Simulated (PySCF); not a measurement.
# singlet [InH2]+: levels of theory compared

We compute a comparison of 6 runs (M06-2X/ccECP-cc-pVDZ, PBE0/ccECP-cc-pVDZ, r2SCAN/ccECP-cc-pVDZ, wB97X-V/ccECP-cc-pVDZ, CCSDTQ/ccECP-cc-pVDZ, NEVPT2(4,6)/ccECP-cc-pVDZ) of singlet [InH2]+. 

The calculation is run with PySCF 2.14.0.

## 1. The structure to begin with

[InH2]+: 3 atoms, total charge +1, spin state singlet. SMILES of the parent species: `[InH2]`. The coordinates come from a PBE0-D4/def2-TZVP relaxation. That shape belongs to the parent species and isn't relaxed for this state.

Bond lengths: In1–H2 1.758 Å, In1–H3 1.758 Å. Angles: H2–In1–H3 120.6°.

## 2. A single-point energy at M06-2X/ccECP-cc-pVDZ (core potential) (run 1)

File mol.xyz:

```xyz
3

In     0.384600    -0.425400     0.149800
H      0.691300     1.265400     0.521600
H     -1.086900    -0.904800    -0.684700
```

File calc.py:

```python
from pyscf import gto, dft

system = gto.Mole()
system.atom = 'mol.xyz'
system.max_memory = 1860
system.verbose = 3
system.basis = 'ccecp-cc-pvdz'
system.ecp = 'ccecp'
system.charge = 1
system.build()

calc0 = dft.RKS(system)
calc0.xc = 'm06-2x'
calc0.grids.level = 5
calc0.conv_tol = 1e-10
calc0.kernel()
if not calc0.converged:
    calc0 = calc0.newton().run(calc0.mo_coeff, calc0.mo_occ)

etot = calc0.e_tot
print('E(%s) = %.9f' % ('M06-2X', etot))
```

Launch:

```console
$ OMP_NUM_THREADS=1 python calc.py
```

Output:

```text
converged SCF energy = -2.77259939160082
E(M06-2X) = -2.772599392
```

Wall time 2.2 s (1 thread of Arm Neoverse V1, shared host); peak memory 0.19 GiB.

## 3. The energy at PBE0/ccECP-cc-pVDZ (core potential) (run 2)

File job.py:

```python
from pyscf import gto, dft

mol = gto.M(
    atom='''
In     0.726789    -0.803889     0.283081
H      1.306368     2.391259     0.985681
H     -2.053943    -1.709824    -1.293895
''',
    verbose=3,
    max_memory=1860,
    ecp={'In': 'ccecp', 'H': 'ccecp'},
    charge=1,
    basis='ccecp-cc-pvdz',
    unit='bohr',
)

mf = dft.RKS(mol, xc='pbe0')
mf.conv_tol = 1e-10
mf.grids.level = 5
mf.kernel()
if not mf.converged:
    mf = mf.newton().run(mf.mo_coeff, mf.mo_occ)

e_final = mf.e_tot
print('Final energy', e_final)
```

Launch:

```console
$ OMP_NUM_THREADS=1 python job.py
```

Output:

```text
converged SCF energy = -2.786164844896
Final energy -2.786164844896001
```

It took 1.6 s on 1 thread of Arm Neoverse V1, shared host; peak memory 0.18 GiB.

## 4. The energy at r2SCAN/ccECP-cc-pVDZ (core potential) (run 3)

File calc.py:

```python
from pyscf import gto, dft

molecule = gto.Mole()
molecule.atom = '''
In     0.726789    -0.803889     0.283081
H      1.306368     2.391259     0.985681
H     -2.053943    -1.709824    -1.293895
'''
molecule.unit = 'bohr'
molecule.max_memory = 1860
molecule.charge = 1
molecule.basis = 'ccecp-cc-pvdz'
molecule.verbose = 3
molecule.spin = 0
molecule.ecp = 'ccecp'
molecule.build()

ks = dft.RKS(molecule, xc='r2scan')
ks.conv_tol = 1e-10
ks.grids.level = 5
ks.kernel()
if not ks.converged:
    ks = ks.newton().run(ks.mo_coeff, ks.mo_occ)

e_final = ks.e_tot
print('E = %.10f Eh' % e_final)
```

Launch:

```console
$ OMP_NUM_THREADS=1 python calc.py
```

Output:

```text
converged SCF energy = -2.7871109630854
E = -2.7871109631 Eh
```

It took 2.5 s on 1 thread of Arm Neoverse V1, shared host; peak memory 0.19 GiB.

Runs 4 to 5 aren't shown in full; the table further down has their settings and results.

## 5. The energy at NEVPT2(4,6)/ccECP-cc-pVDZ (core potential) (run 6)

File calc.py:

```python
import numpy
from pyscf import gto, scf, mp, mcscf, mrpt

mol = gto.M(
    atom='''
In       0.384600      -0.425400       0.149800
H        0.691300       1.265400       0.521600
H       -1.086900      -0.904800      -0.684700
''',
    verbose=3,
    spin=0,
    charge=1,
    max_memory=1860,
    basis='ccecp-cc-pvdz',
    ecp='ccecp',
)

hf = mol.RHF()
hf.conv_tol = 1e-10
hf.kernel()
if not hf.converged:
    hf = hf.newton().run(hf.mo_coeff, hf.mo_occ)

pt = mp.MP2(scf.addons.convert_to_uhf(hf)).run()
noons, natorbs = mcscf.addons.make_natural_orbitals(pt)
print('natural occupations', numpy.round(noons[:40], 4))
cas = mcscf.CASSCF(hf, 6, 4)
cas.fix_spin_(ss=0.0)
cas.natorb = True
cas.kernel(natorbs)
e_pt2 = mrpt.NEVPT(cas).kernel()
etot = cas.e_tot + e_pt2
print('Final energy', etot)
```

Launch:

```console
$ OMP_NUM_THREADS=1 python calc.py
```

Output:

```text
converged SCF energy = -2.68759428578669
E(UMP2) = -2.7382168467264  E_corr = -0.0506225609397042
E(SCS-UMP2) = -2.7471065101121  E_corr = -0.0595122243254072
natural occupations [1.9751e+00 1.9659e+00 2.5800e-02 1.0700e-02 5.5000e-03 5.2000e-03
 3.2000e-03 2.2000e-03 1.7000e-03 1.6000e-03 9.0000e-04 7.0000e-04
 4.0000e-04 3.0000e-04 3.0000e-04 1.0000e-04 1.0000e-04 1.0000e-04
 1.0000e-04 1.0000e-04 0.0000e+00 0.0000e+00 0.0000e+00]
CASSCF energy = -2.73810086509656
CASCI E = -2.73810086509656  E(CI) = -4.71722021780096  S^2 = 0.0000000
Sr    (-1)',   E = -0.00681330394016
Si    (+1)',   E = -0.00000000000000
Sijrs (0)  ,   E = 0.00000000000000
Sijr  (+1) ,   E = -0.00000000000000
Srsi  (-1) ,   E = -0.00000000000000
Srs   (-2) ,   E = -0.00809381924426
Sij   (+2) ,   E = 0.00000000000000
Sir   (0)' ,   E = -0.00000000000000
Nevpt2 Energy = -0.014907123184418
Final energy -2.753007988280981
```

Run time: 1.8 s. Hardware: 1 thread of Arm Neoverse V1, shared host; peak memory 0.12 GiB.

## 6. All runs side by side

```tsv
run	level	nlc grid	integration grid	energy (Eh)	HOMO energy (eV)	LUMO energy (eV)	HOMO–LUMO gap (eV)	wall time
1	M06-2X/ccECP-cc-pVDZ (core potential)	–	5	-2.772599	-15.75	-8.99	6.76	2.2 s
2	PBE0/ccECP-cc-pVDZ (core potential)	–	5	-2.786165	-14.83	-9.79	5.04	1.6 s
3	r2SCAN/ccECP-cc-pVDZ (core potential)	–	5	-2.787111	-13.98	-10.31	3.67	2.5 s
4	wB97X-V/ccECP-cc-pVDZ (core potential)	1	5	-2.783195	-17.06	-7.76	9.31	8.1 s
5	CCSDTQ/ccECP-cc-pVDZ (core potential)	–	–	-2.757920	-17.30	-6.98	10.32	56 s
6	NEVPT2(4,6)/ccECP-cc-pVDZ (core potential)	–	–	-2.753008	-17.30	-6.98	10.32	1.8 s
```

## 7. Results

| quantity | value |
| --- | --- |
| run 6: total energy | -2.75301 Eh |
| run 6: HOMO energy (Hartree–Fock orbitals) | -17.30 eV |
| run 6: LUMO energy (Hartree–Fock orbitals) | -6.98 eV |
| run 6: HOMO–LUMO gap (Hartree–Fock orbitals) | 10.32 eV |

In words: Over runs 1, 2, 3, 4 the HOMO–LUMO gap runs from 3.67 eV (r2SCAN/ccECP-cc-pVDZ) to 9.31 eV (wB97X-V/ccECP-cc-pVDZ). Totals of different functionals can't be ranked against each other. All runs together took 73 s, the longest 56 s.
